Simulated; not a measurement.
# MnAu2: a trial structure relaxed, part 2 of 4

Aim: relax MnAu2 from this start, AlB2 type (P6/mmm, No. 191), and see where it ends.

DFT PBE, scalar-relativistic, plane waves, PAW.

## Step 4: Rough relaxation on the coarse mesh

Contents of input.yaml:

```yaml
crystal:
  lattice:
    - [4.5928091582, 0.0, 0.0]
    - [-2.2964045791, 3.9774894058, 0.0]
    - [0.0, 0.0, 2.9740701034]
  atoms:
    - { symbol: Mn, position: [0.0, 0.0, 0.0], spin: 4.59 }
    - { symbol: Au, position: [0.3333333333, 0.6666666667, 0.5] }
    - { symbol: Au, position: [0.6666666667, 0.3333333333, 0.5] }
basis:
  ecutwfc: 420
kpoints:
  mp_grid: { grid: [6, 6, 6] }
hamiltonian:
  xc: pbe
scf:
  occupations: { method: gaussian, width: 0.1 }
  lower_state_search: "off"
output:
  forces: true
  stress: true
  eigenvalues: true
  populations: true
magnetization:
  spin_polarized: true
relax:
  adjacent_minimum: "off"
  f_tol: 0.04
  max_steps: 70
  cell: { stress_tol: 0.4 }
```

Command:

```
dft run input.yaml --threads 1 --pin off --max-ram 2560MiB --backend cpu --events-out ev --progress --plain --runs-dir out
```

Log:

```text
Warning: RAYON_NUM_THREADS=1 ignored (pool sized by the plan → 1); use --threads N
Engine: dft, x86_64-unknown-linux-gnu
Pseudopotentials: kind: paw
Pseudopotential: Mn, paw, valence charge 15, recommended cutoff 420 eV (normal), Mn.paw
Pseudopotential: Au, paw, valence charge 19, recommended cutoff 420 eV (normal), Au.paw
Functional definition: PBE
  parameter kappa = 0.804
  parameter beta = 0.06672455060314922
  exchange = pbe_x(kappa = kappa, mu = beta*pi^2/3)
  correlation = pbe_c(beta = beta)
Crystal: 3 atoms, lattice volume = 54.330 Å³
Basis set: ecut = 420 eV, 1071 PW (Γ), exchange–correlation on 64×64×40 points (8 copies of the dense FFT grid, shifted against one another)
Bands: 35, of which v1, the nominal top of the filled ones, is band 27 counted from 1 (26 counted from 0)
Symmetry: 24 space group operations
Space group: P6/mmm (ITA 191), of the structure as read, at distance tolerance 3.8e-5 Å
Magnetic group: BNS 191.233 (UNI 1463), of the structure as read, at distance tolerance 3.8e-5 Å
k-points: 28 of 216
Non-local potential: Mn, projectors of the file, l = 0: 3, l = 1: 2, l = 2: 3, l = 3: 1
Non-local potential: Au, projectors of the file, l = 0: 3, l = 1: 2, l = 2: 2, l = 3: 1
PAW form: soft (Blöchl's): semilocal exchange-correlation on the pseudo side does not see the compensation charge
PAW one-centre angular grid: Mn, 590 points (default); XC on 64 Gauss nodes
PAW one-centre angular grid: Au, 590 points (default); XC on 64 Gauss nodes
Initial density: superposition of atomic densities (chi_scale 0.1, normalization cell, long waves kept (reshape's long-wave potential 0.00 eV rms))
Starting moments: Σ|m| = 4.59 μB on 1 of 3 sites
Initial wavefunctions: pseudopotential atomic-orbital guess
Functional: x = pbe(κ = 0.804, μ = 0.2195149727645171), c = pbe(β = 0.06672455060314922)
SCF iter   1: F=—  HF=-30213.398801 eV  |F-HF|=—  |Δ(HF+E_count)|=         —  Δρ=4.57e-1 (↑1.48e-1 ↓4.57e-1)  dr2=2.63e2  dr2_m=1.78e1  M=0.598 μB ∫|m|=0.637 μB  β_m=0.30  ethr=3.10e-3  ⟨swp⟩=5.0  Hψ=6579  notcnv=0  defer=9
preconditioner: auto → Kerker (q_TF=auto, 2.717 Å⁻¹)  [metal: Δε(μ)=0.013 eV  Ē_g=8.673 eV  σ=0.100 eV  W_gap=0.07  n_scr=20 (ndim 8)  ℏωp=27.1 eV  f_vac=0.000  D(μ)=4.98/eV (n_scr^D=56)]
spin=Collinear: Kerker preconditioning applied to the charge; magnetization (m = ρ↑ − ρ↓) channel mixes plain (no charge-response kernel on spin).
SCF iter   2: F=—  HF=-30202.000731 eV  |F-HF|=—  |Δ(HF+E_count)|=    1.14e1  Δρ=1.99e-1 (↑1.99e-1 ↓7.06e-2)  dr2=3.07e1  dr2_m=2.13e0  M=3.592 μB ∫|m|=3.709 μB  β_m=0.30  ethr=3.10e-3  ⟨swp⟩=4.0  Hψ=5032  notcnv=0  defer=114
SCF iter   3: F=—  HF=-30197.594581 eV  |F-HF|=—  |Δ(HF+E_count)|=    4.41e0  Δρ=4.79e-2 (↑4.79e-2 ↓3.91e-2)  dr2=2.59e0  dr2_m=2.40e-2  M=4.328 μB ∫|m|=4.444 μB  β_m=0.30  ethr=3.10e-3  ⟨swp⟩=3.7  Hψ=4466  notcnv=0  defer=148
SCF iter   4: F=—  HF=-30197.177553 eV  |F-HF|=—  |Δ(HF+E_count)|=   4.17e-1  Δρ=1.60e-2 (↑1.60e-2 ↓1.14e-2)  dr2=6.87e-1  dr2_m=1.48e-2  M=4.162 μB ∫|m|=4.311 μB  β_m=0.30  ethr=3.10e-3  ⟨swp⟩=2.6  Hψ=3812  notcnv=0  defer=144
SCF iter   5: F=—  HF=-30197.136219 eV  |F-HF|=—  |Δ(HF+E_count)|=   4.13e-2  Δρ=1.21e-2 (↑1.21e-2 ↓1.20e-2)  dr2=3.06e-2  dr2_m=6.26e-2  M=4.435 μB ∫|m|=4.525 μB  β_m=0.30  ethr=1.30e-3  ⟨swp⟩=2.2  Hψ=2427  notcnv=0  defer=149
SCF iter   6: F=—  HF=-30197.181519 eV  |F-HF|=—  |Δ(HF+E_count)|=   4.53e-2  Δρ=1.76e-2 (↑6.22e-3 ↓1.76e-2)  dr2=2.93e-1  dr2_m=3.76e-2  M=4.502 μB ∫|m|=4.586 μB  β_m=0.30  ethr=5.77e-5  ⟨swp⟩=2.0  Hψ=3934  notcnv=0  defer=153
Mixer restart at iter 6: flushing history
spin-set hold released at iteration 6 (the charge has settled, or the pull on large starting moments outlasts its swing): the magnetisation degrees of freedom join the quasi-Newton model from the next iteration; the mixer history was flushed
SCF iter   7: F=—  HF=-30197.144520 eV  |F-HF|=—  |Δ(HF+E_count)|=   3.70e-2  Δρ=8.08e-3 (↑6.93e-3 ↓8.08e-3)  dr2=3.10e-2  dr2_m=2.40e-2  M=4.483 μB ∫|m|=4.573 μB  β_m=0.39  ethr=5.77e-5  ⟨swp⟩=2.1  Hψ=3639  notcnv=0  defer=152
SCF iter   8: F=—  HF=-30197.143953 eV  |F-HF|=—  |Δ(HF+E_count)|=   5.67e-4  Δρ=3.89e-3 (↑3.89e-3 ↓3.34e-3)  dr2=3.63e-3  dr2_m=5.77e-3  M=4.472 μB ∫|m|=4.572 μB  β_m=0.54  ethr=5.77e-5  ⟨swp⟩=1.8  Hψ=2189  notcnv=0  defer=152
SCF iter   9: F=—  HF=-30197.146303 eV  |F-HF|=—  |Δ(HF+E_count)|=   2.35e-3  Δρ=8.90e-4 (↑8.90e-4 ↓6.30e-4)  dr2=6.06e-4  dr2_m=7.10e-5  M=4.463 μB ∫|m|=4.573 μB  β_m=0.73  ethr=6.85e-6  ⟨swp⟩=2.0  Hψ=3500  notcnv=0  defer=152
SCF iter  10: F=—  HF=-30197.146449 eV  |F-HF|=—  |Δ(HF+E_count)|=   1.46e-4  Δρ=8.93e-5 (↑8.89e-5 ↓8.93e-5)  dr2=1.02e-5  dr2_m=1.69e-6  M=4.462 μB ∫|m|=4.576 μB  β_m=0.86  ethr=1.14e-6  ⟨swp⟩=2.4  Hψ=2995  notcnv=0  defer=152
SCF iter  11: F=—  HF=-30197.146416 eV  |F-HF|=—  |Δ(HF+E_count)|=   3.37e-5  Δρ=5.78e-5 (↑5.78e-5 ↓3.64e-5)  dr2=4.48e-6  dr2_m=1.86e-7  M=4.462 μB ∫|m|=4.577 μB  β_m=0.93  ethr=1.92e-8  ⟨swp⟩=2.0  Hψ=3206  notcnv=0  defer=152
SCF iter  12: F=—  HF=-30197.146416 eV  |F-HF|=—  |Δ(HF+E_count)|=   8.31e-8  Δρ=1.82e-5 (↑1.82e-5 ↓1.03e-5)  dr2=5.28e-7  dr2_m=2.62e-8  M=4.462 μB ∫|m|=4.577 μB  β_m=0.97  ethr=8.46e-9  ⟨swp⟩=2.0  Hψ=2216  notcnv=0  defer=152
SCF iter  13: F=—  HF=-30197.146416 eV  |F-HF|=—  |Δ(HF+E_count)|=   1.66e-8  Δρ=1.10e-5 (↑5.17e-6 ↓1.10e-5)  dr2=1.46e-7  dr2_m=7.56e-9  M=4.461 μB ∫|m|=4.576 μB  β_m=0.98  ethr=1.89e-10  ⟨swp⟩=9.8  Hψ=8952  notcnv=0
SCF iter  14: F=-30197.146416 eV  HF=-30197.146416 eV  |F-HF|=7.36e-9  |Δ(HF+E_count)|=   1.21e-8  Δρ=2.44e-6 (↑1.47e-6 ↓2.44e-6)  dr2=8.90e-9  dr2_m=1.73e-10  M=4.461 μB ∫|m|=4.577 μB  ethr=1.89e-10  ⟨swp⟩=3.0  Hψ=4873  notcnv=0
SCF 1 converged in 14 iterations: F = -30197.146416 eV  dr2 = 8.90e-9
relax step   1: F+E_penalty+E_count = -30197.14641577 eV  Δ(F+E_penalty+E_count) = +0.000e0 eV  max|allowed force component| = 3.701e-17 eV/Å  Δτ_max = 0.0000 Å  P = +0.323 GPa  Ω = 54.330 Å³  (14 SCF iters, dr2 threshold 1.00e-7 eV, accepted)
[... from here on, the SCF cycles and remarks between the steps are left out ...]
relax step   2: F+E_penalty+E_count = -30197.16334829 eV  Δ(F+E_penalty+E_count) = -1.693e-2 eV  max|allowed force component| = 7.401e-17 eV/Å  Δτ_max = 0.0000 Å  P = -0.931 GPa  Ω = 54.187 Å³  energy of the carried Pulay correction = +7.628e-6 eV  (7 SCF iters, dr2 threshold 3.00e-7 eV, accepted)
relax step   3: F+E_penalty+E_count = -30197.20654840 eV  Δ(F+E_penalty+E_count) = -4.320e-2 eV  max|allowed force component| = 7.401e-17 eV/Å  Δτ_max = 0.0000 Å  P = +1.421 GPa  Ω = 52.048 Å³  energy of the carried Pulay correction = +7.537e-4 eV  (10 SCF iters, dr2 threshold 3.00e-7 eV, accepted)
relax step   4: F+E_penalty+E_count = -30197.10540614 eV  Δ(F+E_penalty+E_count) = +1.011e-1 eV  max|allowed force component| = 1.665e-16 eV/Å  Δτ_max = 0.0000 Å  P = +4.168 GPa  Ω = 51.374 Å³  energy of the carried Pulay correction = +9.184e-4 eV  (8 SCF iters, dr2 threshold 3.00e-7 eV, rejected (line search))
relax step   5: F+E_penalty+E_count = -30197.21049384 eV  Δ(F+E_penalty+E_count) = -3.945e-3 eV  max|allowed force component| = 2.776e-17 eV/Å  Δτ_max = 0.0000 Å  P = -1.303 GPa  Ω = 53.147 Å³  energy of the carried Pulay correction = +3.013e-4 eV  (10 SCF iters, accepted)
relax step   6: F+E_penalty+E_count = -30197.21352681 eV  Δ(F+E_penalty+E_count) = -3.033e-3 eV  max|allowed force component| = 7.401e-17 eV/Å  Δτ_max = 0.0000 Å  P = -0.047 GPa  Ω = 52.517 Å³  energy of the carried Pulay correction = +5.416e-4 eV  (7 SCF iters, dr2 threshold 3.00e-7 eV, accepted)
relax step   7: F+E_penalty+E_count = -30197.21285593 eV  Δ(F+E_penalty+E_count) = +6.709e-4 eV  max|allowed force component| = 6.476e-17 eV/Å  Δτ_max = 0.0000 Å  P = -0.053 GPa  Ω = 52.517 Å³  stress off target by 7.78e-2 GPa  SCF on the basis re-selected at this cell (its energy is not comparable with the rows above)  (6 SCF iters)
basis re-selected at this cell: Δ(F+E_penalty+E_count) = +6.709e-4 eV, ΔP = -0.006 GPa vs the last step (what re-selecting the basis moved, of the pressure what is left beyond the Pulay correction that the steps carried, after the strain that the cell walked since its last selection, with what the two solves' SCF thresholds leave and, on support functions, any second-order correction that the steps lacked; it is no measure of the basis error at this ecutwfc). This SCF's stress stands 7.78e-2 GPa from its target on what of the cell is left free (relax.cell.stress_tol is 4.00e-1 GPa) and its largest allowed force component is 6.48e-17 eV/Å (relax.f_tol is 4.00e-2 eV/Å): within both
SCF converged after 6 iterations
Magnetization: 4.1562 μB (28.5781 up, 24.4219 down)
Absolute magnetization: 4.3838 μB (∫|ρ↑−ρ↓|, with the PAW one-centre terms)
Spin contamination: 0.1691 ħ² per cell (⟨S²⟩ above its minimum at these occupations)
Per-site moments (μB) at R_I (Å): [(3.95211118237773, 1.1307728151812424), (0.0574439936190216, 1.1201420701333689), (0.05744399361902162, 1.1201420701333689)]
Free energy (F): -30197.212856 eV
Harris-Foulkes:  -30197.212856 eV  (|F-HF|=2.91e-11)
Internal energy: -30197.206208 eV  (E = F + TS)
E sigma→0 (E₀):  -30197.209532 eV
Entropy (-TS):   -0.006648 eV (-2.216 meV/atom)
Fermi energy:    17.425520 eV
--- Per-component energies (eV) ---
  E_band       = -744.732589
  E_kinetic    = 1508.034517
  E_local      = -5666.164186  (includes V_loc(G=0)·N_el)
  E_nonlocal   = 396.400029
  E_hartree    = 2369.702879
  E_xc         = -567.557484
  E_vxc        = -693.068999  (∫ρ·V_xc dr)
  E_paw        = -20718.081625  (= ΣΔE_a)
  E_vpaw       = -1029.342764  (= ΣTr[D̂ρ^β])
  E_aug_tail   = 0.002790  (compensation charges beyond the density's cutoff)
  E_ewald      = -7519.543128
  E_smearing   = -0.006648  (= −TS)
  E_closure    = -0.000000  (closes the sum)
  Σ components = -30197.212856   (vs F -30197.212856, Δ=0.00e0)
--- Forces (eV/Å), atoms counted from 1 ---
  atom   1  Mn     0.00000000     0.00000000     0.00000000
  atom   2  Au    -0.00000000    -0.00000000     0.00000000
  atom   3  Au    -0.00000000     0.00000000     0.00000000
  max |Σ_I F_I| component: 1.85e-17 eV/Å
--- Stress (GPa, compression-positive) ---
       -0.077782       0.000000       0.000000
        0.000000      -0.077782       0.000000
        0.000000       0.000000      -0.004223
  P = ⅓ Tr σ = -0.0533 GPa (-0.533 kbar)
--- Band table (eV; the first three rows and the last of 56) ---
  k-point 0 ↑: bands = ["-88.2954", "-88.2803", "-63.8173", "-39.7897", "-39.7897", "-39.6684", "-39.6408", "-39.6327", "-39.6327", "-32.6024", "-32.6024", "-32.4175", "8.3099", "10.8557", "11.4576", "12.4551", "12.4551", "12.5465", "12.5465", "13.9079", "13.9079", "14.0566", "14.4995", "14.4995", "14.6386", "14.6386", "15.8640", "15.8640", "20.8522", "21.0341", "21.4492", "21.4492", "22.1059", "22.1059", "29.4872"]
[... 3 lines left out ...]
--- Relaxed structure (6 steps of the walk, 5 accepted, 1 SCFs on fresh bases) ---
  F+E_penalty+E_count = -30197.21285593 eV   max|allowed force component| = 6.476e-17 eV/Å   (the final SCF, on the basis selected at the relaxed cell)
  cell:  # Å, volume = 52.5172 Å³
    - [4.703376914342728, 1.1093441160398743e-33, 0.0]
    - [-2.351688457171364, 4.0732438913940685, 0.0]
    - [0.0, 0.0, 2.741267430742406]
  atoms:
    - { symbol: Mn, position: [-4.153461596429083e-35, -1.143267555740182e-35, 0.0] }
    - { symbol: Au, position: [0.3333333333333333, 0.6666666666666666, 0.5] }
    - { symbol: Au, position: [0.6666666666666666, 0.3333333333333333, 0.5] }
--- Löwdin populations: 3 sites ---
  site symbol       q [e]    m [muB]
     0     Mn     14.5734     4.1609
     1     Au     18.9113     0.0420
     2     Au     18.9113     0.0420
  spilling = 0.011396 (of n_electrons = 53.000000)
```

Wall time 48 s (1 thread of Intel Xeon Platinum 8488C (Sapphire Rapids), shared host); peak memory 0.43 GiB.

Step by step:

```csv
step,E - E(step 1) (eV/cell),largest force component (eV/Å),pressure (GPa),volume (Å³)
1,0.0000,0.0000,0.32,54.33
2,-0.0169,0.0000,-0.93,54.19
3,-0.0601,0.0000,1.42,52.05
4,0.0410,0.0000,4.17,51.37
5,-0.0641,0.0000,-1.30,53.15
6,-0.0671,0.0000,-0.05,52.52
7,-0.0664,0.0000,-0.05,52.52
```

Step 1 is the start. Step 7 repeats the geometry before it on a plane-wave basis chosen anew for that cell, so its energy need not be comparable with the rows above. Step 4 was tried and not accepted.

|  | before | after | change |
| --- | --- | --- | --- |
| a (Å) | 4.593 | 4.703 | +2.4 % |
| b (Å) | 4.593 | 4.703 | +2.4 % |
| c (Å) | 2.974 | 2.741 | -7.8 % |
| volume (Å³/atom) | 18.11 | 17.51 | -3.3 % |
| shortest distance (Å) | 2.652 | 2.715 | +2.4 % |
| space group (0.01 Å) | P6/mmm | P6/mmm | same |

The run keeps the 24 symmetry operations of the start, so it could not have lowered the symmetry.

Site by site:

```tsv
atom	moment in the atom's sphere (μB)	Löwdin electrons
Mn1	3.95	14.57
Au2	0.06	18.91
Au3	0.06	18.91
```

The Löwdin counts miss 0.60 of the 53 electrons, which the atomic orbitals do not span, so they are no charges.

(Continued in part 3 of 4.)
